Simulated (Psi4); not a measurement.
# AgCl (silver chloride): B3LYP/def2-TZVPD (core potential, sweep point 7)

What is the vertical electron affinity of AgCl (silver chloride) at B3LYP/def2-TZVPD (core potential, sweep point 7)? Input form: a Python script.

Program for the calculation: Psi4 1.11.

4 further runs of the same task are left out: 4 set aside as unsound or not needed.

### 1 Starting point

AgCl has 2 atoms, charge 0, and is taken as a singlet. SMILES: `[Cl][Ag]`. The shape is that of a PBE0-D4/def2-TZVP optimisation.

Bond lengths: Cl1–Ag2 2.286 Å.

### 2 A single-point energy at B3LYP/def2-TZVPD (core potential, sweep point 7)

job.py

```python
import psi4

psi4.set_memory('1600 MB')
psi4.set_num_threads(1)
psi4.core.set_output_file('run.log', False)

molecule = psi4.geometry("""
Cl     0.987600    -0.377500     0.491000
Ag    -0.958100     0.317400    -0.487000
units angstrom
symmetry c1
""")

psi4.set_options({
    'basis': 'def2-TZVPD',
    'puream': True,
    'scf_type': 'pk',
    'dft_radial_points': 150,
    'dft_spherical_points': 974,
})

result, w = psi4.energy('b3lyp', molecule=molecule, return_wfn=True)
print('E =', round(result, 9))
for k, v in sorted(psi4.core.scalar_variables().items()):
    print(f'{k:45s} {v:18.10f}')
```

Command:

```sh
python job.py
```

run.log:

```text
[...]
    !!!  WARNING: ECP capability is in beta. Please check occupations closely.  !!!
[...]
  Running in c1 symmetry.
[...]
  Nuclear repulsion =   74.774855593953035
[...]
  Multiplicity = 1
[...]
  Nalpha       = 18
  Nbeta        = 18
[...]
    Number of basis functions: 86
[...]
   @RKS iter   1:  -607.19210249090054   -2.89505e-01   5.64558e-03 DIIS/ADIIS
[...]
   @RKS iter   9:  -607.30387115089309   -5.19668e-08   6.98713e-07 DIIS
[...]
    Orbital Energies [Eh]
    ---------------------
    Doubly Occupied:
       1A   -101.471618     2A     -9.402802     3A     -7.162207
       4A     -7.156906     5A     -7.156906     6A     -3.774611
       7A     -2.371284     8A     -2.366083     9A     -2.366083
      10A     -0.755430    11A     -0.400710    12A     -0.381235
      13A     -0.381235    14A     -0.367362    15A     -0.367362
      16A     -0.291210    17A     -0.272197    18A     -0.272197
[...]
  @RKS Final Energy:  -607.30387115089309
   => Energetics <=
    Nuclear Repulsion Energy =             74.7748555939530348
    One-Electron Energy =               -1046.3941723065972838
    Two-Electron Energy =                 398.6428128161417135
    DFT Exchange-Correlation Energy =     -34.3273672543905093
    Empirical Dispersion Energy =           0.0000000000000000
    VV10 Nonlocal Energy =                  0.0000000000000000
    Total Energy =                       -607.3038711508930874
[...]
 Multipole Moments:
 ------------------------------------------------------------------------------------
     Multipole            Electronic (a.u.)      Nuclear  (a.u.)        Total (a.u.)
 ------------------------------------------------------------------------------------
 L = 1.  Multiply by 2.5417464519 to convert [e a0] to [Debye]
 Dipole X            :         -0.0000004           -0.0000000           -0.0000004
 Dipole Y            :          0.0000003            0.0000000            0.0000003
 Dipole Z            :        -37.2751155           35.1047150           -2.1704006
 Magnitude           :                                                    2.1704006
[...]
```

On the terminal:

```text
E = -607.303871151
CURRENT ENERGY                                   -607.3038711509
CURRENT REFERENCE ENERGY                         -607.3038711509
DD SOLVATION ENERGY                                 0.0000000000
DFT FUNCTIONAL TOTAL ENERGY                      -607.3038711509
DFT TOTAL ENERGY                                 -607.3038711509
DFT VV10 ENERGY                                     0.0000000000
DFT XC ENERGY                                     -34.3273672544
GRID ELECTRONS ALPHA                               18.0000000327
GRID ELECTRONS BETA                                18.0000000327
GRID ELECTRONS TOTAL                               36.0000000654
NUCLEAR REPULSION ENERGY                           74.7748555940
ONE-ELECTRON ENERGY                             -1046.3941723066
PCM POLARIZATION ENERGY                             0.0000000000
PE ENERGY                                           0.0000000000
SCF ITERATION ENERGY                             -607.3038711509
SCF ITERATIONS                                      9.0000000000
SCF TOTAL ENERGY                                 -607.3038711509
TWO-ELECTRON ENERGY                               398.6428128161
XC GRID RADIAL POINTS                             150.0000000000
XC GRID SPHERICAL POINTS                          974.0000000000
XC GRID TOTAL POINTS                           275001.0000000000
```

Wall time 7.8 s (1 thread of Intel Xeon 6975P-C (Granite Rapids), shared host); peak memory 0.89 GiB.

### 3 The doublet anion at the same level

agcl.py

```python
import psi4

psi4.set_memory(1600000000)
psi4.set_num_threads(1)
psi4.core.set_output_file('output.dat', False)

geom = psi4.geometry("""
-1 2
Cl     0.987600    -0.377500     0.491000
Ag    -0.958100     0.317400    -0.487000
symmetry c1
""")

psi4.set_options({
    'reference': 'uks',
    'puream': True,
    'scf_type': 'pk',
    'dft_radial_points': 150,
    'dft_spherical_points': 974,
    'maxiter': 150,
})

e, wfn = psi4.energy("b3lyp/def2-TZVPD", molecule=geom, return_wfn=True)
print(f'b3lyp/def2-TZVPD energy: {e:.10f} Eh')
```

Command:

```sh
python agcl.py
```

output.dat:

```text
[...]
    !!!  WARNING: ECP capability is in beta. Please check occupations closely.  !!!
[...]
  Running in c1 symmetry.
[...]
  Nuclear repulsion =   74.774855593953035
[...]
  Multiplicity = 2
[...]
  Nalpha       = 19
  Nbeta        = 18
[...]
    Number of basis functions: 86
[...]
   @UKS iter   1:  -607.24168428759594   -3.39087e-01   5.70810e-03 DIIS/ADIIS
[...]
   @UKS iter   9:  -607.36008265468683   -1.73210e-07   8.33357e-07 DIIS
[...]
   @S^2 Observed:                7.514834344E-01
[...]
    Orbital Energies [Eh]
    ---------------------
    Alpha Occupied:
       1A   -101.281284     2A     -9.213397     3A     -6.971728
       4A     -6.968232     5A     -6.968232     6A     -3.537428
       7A     -2.131751     8A     -2.128759     9A     -2.128759
      10A     -0.572714    11A     -0.188101    12A     -0.153005
      13A     -0.153005    14A     -0.131904    15A     -0.131904
      16A     -0.086808    17A     -0.084731    18A     -0.084731
      19A      0.019944
    Alpha Virtual:
      20A      0.144415    21A      0.148424    22A      0.148424
      23A      0.195581    24A      0.195581    25A      0.205259
[...]
  @UKS Final Energy:  -607.36008265468683
   => Energetics <=
    Nuclear Repulsion Energy =             74.7748555939530348
    One-Electron Energy =               -1054.0739185654858829
    Two-Electron Energy =                 406.4139453680924134
    DFT Exchange-Correlation Energy =     -34.4749650512464214
    Empirical Dispersion Energy =           0.0000000000000000
    VV10 Nonlocal Energy =                  0.0000000000000000
    Total Energy =                       -607.3600826546868348
[...]
 Multipole Moments:
 ------------------------------------------------------------------------------------
     Multipole            Electronic (a.u.)      Nuclear  (a.u.)        Total (a.u.)
 ------------------------------------------------------------------------------------
 L = 1.  Multiply by 2.5417464519 to convert [e a0] to [Debye]
 Dipole X            :          0.0000024           -0.0000000            0.0000024
 Dipole Y            :         -0.0000016            0.0000000           -0.0000016
 Dipole Z            :        -35.7962602           35.1047150           -0.6915452
 Magnitude           :                                                    0.6915452
[...]
```

On the terminal:

```text
b3lyp/def2-TZVPD energy: -607.3600826547 Eh
```

Wall time 11 s (1 thread of Intel Xeon 6975P-C (Granite Rapids), shared host); peak memory 0.9 GiB.

### 4 Outcome

At B3LYP/def2-TZVPD (core potential, sweep point 7):

| quantity | value |
| --- | --- |
| singlet AgCl: total energy | -607.30387 Eh |
| singlet AgCl: dipole moment | 5.52 D |
| singlet AgCl: HOMO energy | -7.41 eV |
| singlet AgCl: LUMO energy | -3.63 eV |
| singlet AgCl: HOMO–LUMO gap | 3.78 eV |
| doublet anion: total energy | -607.36008 Eh |
| doublet anion: HOMO energy (highest over α and β) | 0.54 eV |
| doublet anion: LUMO energy (lowest over α and β) | 2.33 eV |
| doublet anion: ⟨S²⟩ | 0.751 |
| vertical electron affinity (to the doublet anion) | 1.530 eV |

In words: At fixed nuclei the extra electron is bound by 1.53 eV (148 kJ/mol). The HOMO (doublet anion) lies at positive energy, 0.54 eV; only total energies tell whether the electron is bound.
